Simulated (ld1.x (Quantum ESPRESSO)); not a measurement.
# N: generating and testing an ultrasoft potential

Task: generate the file, and judge it by its errors in other configurations, its logarithmic derivatives, its ghosts and its cutoff.

Program: ld1.x (Quantum ESPRESSO) 7.5. Reference atom: PBEsol, scalar-relativistic, spherical and spin-unpolarised. All values are calculated.

**1. The atom and the settings**

The settings as typed:

- element: nitrogen (N, Z = 7)
- type: ultrasoft
- frozen core: none
- valence charge: 7
- reference configuration: 1s2 2s2 2p3
- partial waves: 1s (bound): rcut 0.35, rcutus 0.40 bohr; 2s (bound): rcut 0.35, rcutus 0.40 bohr; 2p (bound): rcut 1.40, rcutus 1.85 bohr; 2p channel at 4.4 Ry: rcut 1.40, rcutus 1.85 bohr; 3d channel at 0.3 Ry: rcut 1.25, rcutus 1.55 bohr
- local potential: all-electron potential smoothed inside 0.35 bohr (lloc = -1)
- core correction: not asked for
- augmentation charge: PSQ, inside the norm-conserving radii

The nodes and maxima of the atom's own shells, from an earlier all-electron run, set the scale for the radii.

All-electron outer shells of the reference configuration (PBEsol, scalar-relativistic, ld1.x):

| shell | level (eV) | outermost node (bohr) | outermost maximum (bohr) |
| --- | --- | --- | --- |
| 1s | -383.09 | – | 0.15 |
| 2s | -18.46 | 0.32 | 1.02 |
| 2p | -7.04 | – | 0.98 |

**2. The generation run**

Input file N.in:

```
 &input
   title='N', zed=7., rel=1, dft='PBESOL', iswitch=3,
   config='[He] 2s2 2p3 3d-2',
   nld=3, rlderiv=2.00, eminld=-30.0, emaxld=5.0, deld=0.1
 /
 &inputp
   pseudotype=3, tm=.true., lloc=-1, rcloc=0.35,
   nlcc=.false.,
   which_augfun='PSQ', rmatch_augfun_nc=.true.,
   file_pseudopw='N.UPF', file_wfcaegen='ae.wfc', file_wfcncgen='nc.wfc', file_beta='beta', file_chi='chi', file_wfcusgen='us.wfc'
 /
5
1S  1  0   2.00   0.00  0.35  0.40  0.0
2S  2  0   2.00   0.00  0.35  0.40  0.0
2P  2  1   3.00   0.00  1.40  1.85  0.0
2P  2  1   0.00   4.40  1.40  1.85  0.0
3D  3  2  -2.00   0.30  1.25  1.55  0.0
 &test
   configts(1)='1s2 2s2 2p3'
 /
```

Run with:

```bash
ld1.x < N.in > N.out
```

Output in N.out (without the banner and most projector matrices):

```text
     Program LD1 v.7.5

     !!!!!!!!!!!!!!!!!!! WARNING !!!!!!!!!!!!!!!!!!!!!!!
     Message from routine ld1_readin:
     US requires at least two energies per channel 3D
     !!!!!!!!!!!!!!!!!!!!!!!!!!!!!!!!!!!!!!!!!!!!!!!!!!!
     --------------------------- All-electron run ----------------------------

     N
     scalar relativistic calculation

     atomic number is  7.00
     dft =PBESOL   lsd =0 sic =0 latt =0  beta=0.20 tr2=1.0E-14
     Exchange-correlation= PBESOL
                           (   1   4  10   8   0   0   0)
     mesh =1085 r(mesh) =  99.89202 a.u. xmin = -7.00 dx = 0.01250
     1 Ry =  13.60569312 eV, c = 137.03599908

     n l     nl                  e(Ry)          e(Ha)          e(eV)
     1 0     1S 1( 2.00)       -28.1565       -14.0782      -383.0885
     2 0     2S 1( 2.00)        -1.3565        -0.6782       -18.4557
     2 1     2P 1( 3.00)        -0.5171        -0.2586        -7.0361

     final scf error:  8.8E-15 reached in  32 iterations

     Etot =    -108.483644 Ry,     -54.241822 Ha,   -1475.995173 eV

     Ekin =     108.209120 Ry,      54.104560 Ha,    1472.260086 eV
     Encl =    -255.679607 Ry,    -127.839804 Ha,   -3478.698271 eV
     Eh   =      51.672015 Ry,      25.836008 Ha,     703.033585 eV
     Exc  =     -12.685173 Ry,      -6.342587 Ha,    -172.590572 eV

     normalization and overlap integrals

     s(1S/1S) =  1.000000  <r> =   0.2302  <r2> =    0.0717  r(max) =   0.1483
     s(2S/2S) =  1.000000  <r> =   1.3234  <r2> =    2.1269  r(max) =   1.0167
     s(2P/2P) =  1.000000  <r> =   1.4836  <r2> =    2.9125  r(max) =   0.9793

     ------------------------ End of All-electron run ------------------------

     --------------------- Generating US pseudopotential ---------------------

      Generating local potential from pseudized AE potential:
      Matching radius rcloc =   0.3500

      Local pseudo, rcloc= 0.351 Estimated cut-off energy=   187.70 Ry
      Wfc-us  1S rcutus= 0.398  Estimated cut-off energy=   316.83 Ry
      Wfc-us  2S rcutus= 0.398  Estimated cut-off energy=   665.97 Ry
      Wfc-us  2P rcutus= 1.830  Estimated cut-off energy=    23.57 Ry
      Wfc-us  2P rcutus= 1.830  Estimated cut-off energy=    22.23 Ry
      Wfc-us  3D rcutus= 1.536  Estimated cut-off energy=    43.29 Ry

     Q pseudized with Bessel functions
     Expected ecutrho=    2853.3097 due to l1=  0   l2=  2

     ------------------- End of pseudopotential generation -------------------

     [... the all-electron block is printed once more ...]


     Computing logarithmic derivative in   2.00945
     Computing logarithmic derivative in   2.00945
     Computing the partial wave expansion
     R is outside the sphere for l=    0 j= 0.00
     R is outside the sphere for l=    0 j= 0.00
     R is outside the sphere for l=    1 j= 0.00
     R is outside the sphere for l=    1 j= 0.00
     R is outside the sphere for l=    2 j= 0.00

     ---------------------- Testing the pseudopotential ----------------------

     N
     scalar relativistic calculation

     atomic number is  7.00   valence charge is  7.00
     dft =PBESOL   lsd =0 sic =0 latt =0  beta=0.20 tr2=1.0E-14
     mesh =1085 r(mesh) =  99.89202 xmin = -7.00 dx = 0.01250

     n l     nl             e AE (Ry)        e PS (Ry)    De AE-PS (Ry)
     1 0     1S   1( 2.00)      -28.15648      -28.15576       -0.00072
     2 0     2S   1( 2.00)       -1.35647       -1.35632       -0.00015
     2 1     2P   1( 3.00)       -0.51714       -0.51713       -0.00002

     eps = 6.0E-16  iter =  6

     Etot =    -108.483644 Ry,     -54.241822 Ha,   -1475.995173 eV
     Etotps =  -108.290850 Ry,     -54.145425 Ha,   -1473.372076 eV

     Ekin =      55.547877 Ry,      27.773938 Ha,     755.767366 eV
     Encl =    -192.114350 Ry,     -96.057175 Ha,   -2613.848889 eV
     Ehrt =      51.457282 Ry,      25.728641 Ha,     700.111982 eV
     Ecxc =     -12.584561 Ry,      -6.292281 Ha,    -171.221680 eV
     Epseu=     -10.597097 Ry,      -5.298549 Ha,    -144.180855 eV

     ---------------------- End of pseudopotential test ----------------------
```

It took 3.1 s on 1 thread, shared host. This counts the later configuration tests of the new file too.

Partial waves on a coarse radial grid (AE all-electron, PS pseudo):

| r (bohr) | 1s AE | 1s PS | 2s AE | 2s PS |
| --- | --- | --- | --- | --- |
| 0.093 | 1.7116 | 1.0648 | -0.3759 | -0.4141 |
| 0.185 | 1.8297 | 1.5720 | -0.3210 | -0.4096 |
| 0.278 | 1.4895 | 1.4632 | -0.1090 | -0.1313 |
| 0.370 | 1.0932 | 1.0933 | 0.1340 | 0.1339 |
| 0.463 | 0.7563 | 0.7563 | 0.3599 | 0.3599 |
| 0.555 | 0.5088 | 0.5088 | 0.5444 | 0.5444 |
| 0.648 | 0.3338 | 0.3338 | 0.6870 | 0.6870 |
| 0.740 | 0.2168 | 0.2168 | 0.7863 | 0.7863 |
| 0.833 | 0.1386 | 0.1386 | 0.8502 | 0.8502 |
| 0.925 | 0.0883 | 0.0883 | 0.8834 | 0.8834 |
| 1.018 | 0.0556 | 0.0556 | 0.8930 | 0.8930 |
| 1.110 | 0.0350 | 0.0350 | 0.8843 | 0.8843 |
| 1.203 | 0.0219 | 0.0219 | 0.8619 | 0.8619 |
| 1.295 | 0.0137 | 0.0137 | 0.8301 | 0.8301 |
| 1.388 | 0.0085 | 0.0085 | 0.7914 | 0.7914 |
| 1.480 | 0.0053 | 0.0053 | 0.7490 | 0.7490 |
| 1.573 | 0.0033 | 0.0033 | 0.7038 | 0.7038 |
| 1.665 | 0.0020 | 0.0020 | 0.6583 | 0.6583 |
| 1.758 | 0.0013 | 0.0013 | 0.6125 | 0.6125 |
| 1.850 | 0.0008 | 0.0008 | 0.5682 | 0.5682 |
| 1.943 | 0.0005 | 0.0005 | 0.5249 | 0.5249 |
| 2.035 | 0.0003 | 0.0003 | 0.4840 | 0.4840 |
| 2.128 | 0.0002 | 0.0002 | 0.4447 | 0.4447 |
| 2.220 | 0.0001 | 0.0001 | 0.4082 | 0.4082 |
| 2.313 | 0.0001 | 0.0001 | 0.3736 | 0.3736 |
| 2.405 | 0.0000 | 0.0000 | 0.3416 | 0.3416 |

**3. Configuration tests**

Input file N.test.in:

```
 &input
   title='N', zed=7., rel=1, dft='PBESOL', iswitch=2,
   config='[He] 2s2 2p3 3d-2'
 /
 &test
   file_pseudo='N.UPF', nconf=8,
   configts(1)='1s2 2s2 2p3',
   configts(2)='1s2 2s2 2p2',
   configts(3)='1s2 2s2 2p1',
   configts(4)='1s2 2s2 2p0',
   configts(5)='1s2 2s2 2p3.3',
   configts(6)='1s1 2s2 2p3',
   configts(7)='1s2 2s1 2p4',
   configts(8)='1s2 2s1 2p0'
 /
```

Run with:

```bash
ld1.x < N.test.in > N.test.out
```

N.test.out, the pseudopotential blocks:

```text
     ---------------------- Testing the pseudopotential ----------------------

     N
     scalar relativistic calculation

     atomic number is  7.00   valence charge is  7.00
     dft =PBESOL   lsd =0 sic =0 latt =0  beta=0.20 tr2=1.0E-14
     mesh =1085 r(mesh) =  99.89202 xmin = -7.00 dx = 0.01250

     n l     nl             e AE (Ry)        e PS (Ry)    De AE-PS (Ry)
     1 0     1S   1( 2.00)      -28.15648      -28.15576       -0.00072
     2 0     2S   1( 2.00)       -1.35647       -1.35632       -0.00015
     2 1     2P   1( 3.00)       -0.51714       -0.51713       -0.00002

     eps = 5.6E-16  iter =  6

     Etot =    -108.483644 Ry,     -54.241822 Ha,   -1475.995173 eV
     Etotps =  -108.290850 Ry,     -54.145425 Ha,   -1473.372079 eV

     Ekin =      55.547877 Ry,      27.773938 Ha,     755.767364 eV
     Encl =    -192.114350 Ry,     -96.057175 Ha,   -2613.848892 eV
     Ehrt =      51.457282 Ry,      25.728641 Ha,     700.111984 eV
     Ecxc =     -12.584561 Ry,      -6.292281 Ha,    -171.221681 eV
     Epseu=     -10.597097 Ry,      -5.298549 Ha,    -144.180854 eV

     ---------------------- End of pseudopotential test ----------------------

     ---------------------- Testing the pseudopotential ----------------------

     N
     [...]
     n l     nl             e AE (Ry)        e PS (Ry)    De AE-PS (Ry)
     1 0     1S   1( 2.00)      -29.40059      -29.39735       -0.00324
     2 0     2S   1( 2.00)       -2.37440       -2.37326       -0.00114
     2 1     2P   1( 2.00)       -1.51394       -1.51239       -0.00155

     eps = 2.0E-15  iter = 10

     Etot =    -107.489880 Ry,     -53.744940 Ha,   -1462.474316 eV
     Etotps =  -107.297734 Ry,     -53.648867 Ha,   -1459.860045 eV
     dEtot_ae =       0.993765 Ry
     dEtot_ps =       0.993116 Ry,   Delta E=       0.000648 Ry

     [...]
     ---------------------- End of pseudopotential test ----------------------

     ---------------------- Testing the pseudopotential ----------------------

     N
     [...]
     n l     nl             e AE (Ry)        e PS (Ry)    De AE-PS (Ry)
     1 0     1S   1( 2.00)      -31.02825      -31.02697       -0.00128
     2 0     2S   1( 2.00)       -3.59861       -3.59602       -0.00259
     2 1     2P   1( 1.00)       -2.74620       -2.74240       -0.00380

     eps = 7.3E-15  iter =  9

     Etot =    -105.377725 Ry,     -52.688863 Ha,   -1433.736989 eV
     Etotps =  -105.188194 Ry,     -52.594097 Ha,   -1431.158293 eV
     dEtot_ae =       3.105919 Ry
     dEtot_ps =       3.102656 Ry,   Delta E=       0.003263 Ry

     [...]
     ---------------------- End of pseudopotential test ----------------------

     ---------------------- Testing the pseudopotential ----------------------

     N
     [...]
     n l     nl             e AE (Ry)        e PS (Ry)    De AE-PS (Ry)
     1 0     1S   1( 2.00)      -33.00565      -33.01589        0.01024  !
     2 0     2S   1( 2.00)       -4.98722       -4.98357       -0.00365
     2 1     2P   1( 0.00)       -4.17580       -4.17078       -0.00502  !

     eps = 2.6E-16  iter =  9

     Etot =    -101.931767 Ry,     -50.965884 Ha,   -1386.852344 eV
     Etotps =  -101.746758 Ry,     -50.873379 Ha,   -1384.335160 eV
     dEtot_ae =       6.551877 Ry
     dEtot_ps =       6.544093 Ry,   Delta E=       0.007784 Ry

     [...]
     ---------------------- End of pseudopotential test ----------------------

     ---------------------- Testing the pseudopotential ----------------------

     N
     [...]
     n l     nl             e AE (Ry)        e PS (Ry)    De AE-PS (Ry)
     1 0     1S   1( 2.00)      -27.86798      -27.86817        0.00018
     2 0     2S   1( 2.00)       -1.10263       -1.10260       -0.00003
     2 1     2P   1( 3.30)       -0.27380       -0.27397        0.00017

     eps = 6.2E-15  iter = 17

     Etot =    -108.601532 Ry,     -54.300766 Ha,   -1477.599118 eV
     Etotps =  -108.408772 Ry,     -54.204386 Ha,   -1474.976479 eV
     dEtot_ae =      -0.117888 Ry
     dEtot_ps =      -0.117921 Ry,   Delta E=       0.000033 Ry

     [...]
     ---------------------- End of pseudopotential test ----------------------

     ---------------------- Testing the pseudopotential ----------------------

     N
     [...]
     n l     nl             e AE (Ry)        e PS (Ry)    De AE-PS (Ry)
     1 0     1S   1( 1.00)      -33.42477      -33.33773       -0.08704  !
     2 0     2S   1( 2.00)       -2.67340       -2.65446       -0.01895  !
     2 1     2P   1( 3.00)       -1.83636       -1.83483       -0.00153

     eps = 2.7E-15  iter =  9

     Etot =     -77.726423 Ry,     -38.863211 Ha,   -1057.521855 eV
     Etotps =   -77.571051 Ry,     -38.785526 Ha,   -1055.407916 eV
     dEtot_ae =      30.757222 Ry
     dEtot_ps =      30.719799 Ry,   Delta E=       0.037422 Ry

     [...]
     ---------------------- End of pseudopotential test ----------------------

     ---------------------- Testing the pseudopotential ----------------------

     N
     [...]
     n l     nl             e AE (Ry)        e PS (Ry)    De AE-PS (Ry)
     1 0     1S   1( 2.00)      -28.21544      -28.20508       -0.01036  !
     2 0     2S   1( 1.00)       -1.38978       -1.38957       -0.00021
     2 1     2P   1( 4.00)       -0.54835       -0.54859        0.00024

     eps = 8.2E-15  iter = 10

     Etot =    -107.643238 Ry,     -53.821619 Ha,   -1464.560865 eV
     Etotps =  -107.450732 Ry,     -53.725366 Ha,   -1461.941681 eV
     dEtot_ae =       0.840406 Ry
     dEtot_ps =       0.840119 Ry,   Delta E=       0.000287 Ry

     [...]
     ---------------------- End of pseudopotential test ----------------------

     ---------------------- Testing the pseudopotential ----------------------

     N
     [...]
     n l     nl             e AE (Ry)        e PS (Ry)    De AE-PS (Ry)
     1 0     1S   1( 2.00)      -35.13627      -35.13905        0.00278
     2 0     2S   1( 1.00)       -6.41075       -6.40588       -0.00487
     2 1     2P   1( 0.00)       -5.66962       -5.66389       -0.00573  !

     eps = 8.0E-16  iter =  9

     Etot =     -96.234359 Ry,     -48.117179 Ha,   -1309.335152 eV
     Etotps =   -96.053512 Ry,     -48.026756 Ha,   -1306.874606 eV
     dEtot_ae =      12.249286 Ry
     dEtot_ps =      12.237339 Ry,   Delta E=       0.011947 Ry

     [...]
     ---------------------- End of pseudopotential test ----------------------
```

Energies count from the reference configuration 1s2 2s2 2p3; the error is all-electron less pseudo.

```tsv
valence configuration	charge	ΔE all-electron (eV)	error AE − PS (meV)
1s2 2s2 2p2	+1	13.521	+8.8
1s2 2s2 2p1	+2	42.258	+44
1s2 2s2 2p0	+3	89.143	+106
1s2 2s2 2p3.3	-0.3	-1.604	+0.4
1s1 2s2 2p3	+1	418.473	+509
1s2 2s1 2p4	0	11.434	+3.9
1s2 2s1 2p0	+4	166.660	+163
```

**4. Logarithmic derivatives**

Taken from the files of the generation run. The phase is arctan(r·u′/u) with u = r·R, unwrapped, with energies in Ry. A pole is an energy at which the radial function vanishes at the test radius. The pseudo phase is shifted by a multiple of π to meet the all-electron one at the reference energy. Levels narrower than the energy grid can be missing from the poles. Left out: d, where the overlap operator is not positive , so their phases aren't trusted. The last column is the largest difference on the grid between −1 and +1 Ry.

```tsv
channel	radius (bohr)	reference (Ry)	poles AE	poles PS	window around the reference with phases within 0.05 rad (Ry)	largest difference near zero (rad)
s	2.01	-1.36	-0.62	-0.62	the whole range	0.000
p	2.01	-0.52	0.24	0.23	the whole range	0.002
```

Phases (rad) along the scan:

| E (Ry) | p AE | p PS | s AE | s PS |
| --- | --- | --- | --- | --- |
| -30.00 | 1.480 | 1.480 | 1.479 | 1.479 |
| -28.40 | 1.477 | 1.477 | 1.476 | 1.476 |
| -26.80 | 1.474 | 1.474 | 1.473 | 1.473 |
| -25.20 | 1.471 | 1.471 | 1.470 | 1.470 |
| -23.60 | 1.468 | 1.468 | 1.466 | 1.466 |
| -22.00 | 1.464 | 1.464 | 1.463 | 1.463 |
| -20.40 | 1.460 | 1.460 | 1.458 | 1.458 |
| -18.80 | 1.455 | 1.455 | 1.453 | 1.453 |
| -17.20 | 1.450 | 1.450 | 1.448 | 1.448 |
| -15.60 | 1.444 | 1.443 | 1.441 | 1.441 |
| -14.00 | 1.436 | 1.436 | 1.433 | 1.433 |
| -12.40 | 1.428 | 1.427 | 1.424 | 1.424 |
| -10.80 | 1.417 | 1.417 | 1.412 | 1.412 |
| -9.20 | 1.404 | 1.403 | 1.397 | 1.397 |
| -7.60 | 1.386 | 1.385 | 1.377 | 1.377 |
| -6.00 | 1.361 | 1.360 | 1.346 | 1.346 |
| -4.40 | 1.321 | 1.319 | 1.290 | 1.290 |
| -2.80 | 1.238 | 1.236 | 1.124 | 1.124 |
| -1.20 | 0.804 | 0.801 | -1.263 | -1.263 |
| 0.40 | -1.623 | -1.625 | -1.757 | -1.757 |
| 2.00 | -1.964 | -1.969 | -2.031 | -2.031 |
| 3.60 | -3.267 | -3.274 | -3.298 | -3.297 |

**5. Cutoff and ghost test in a Bessel basis**

A separate test, outside the generator: the pseudo-atom's Hamiltonian at the reference potential is diagonalised in spherical Bessel functions j_l(qr) that vanish at 20 bohr, with q² up to the cutoff.

Even at 400 Ry an occupied level stays 23 mRy from its reference, so no cutoffs are read. The overlap operator is not positive in d (lowest eigenvalue -63.635), so the test is not defined there. The ghost test is not conclusive.

**6. What came out**

| quantity | value |
| --- | --- |
| cutoffs | not determined |
| bound ghosts | not determined |
| largest test error (AE − PS) | +509 meV, for 1s1 2s2 2p3 |
| largest phase difference near zero energy, channels read | 0.002 rad |
| lowest eigenvalue of the overlap (Bessel basis) | -63.635 (d) |
| density cutoff estimated by the generator | 2853 Ry |

What this shows: The overlap operator is not positive definite in d, so a plane-wave run would break down once the basis is large enough. The worst unpolarised test, 1s1 2s2 2p3, is off by 509 meV on 418.5 eV; by total energies transferability rates as fair for so large an energy. That test lies far up in energy; among those under 40 eV, nearer to bonding, the largest error is 8.8 meV. Even at 400 Ry an occupied level stays 23 mRy from its reference, so no cutoffs are read. Ghosts could not be judged. Near zero energy the phases of the channels with partial waves that could be evaluated agree within 0.002 rad. All of this concerns the isolated atom, not yet a solid.
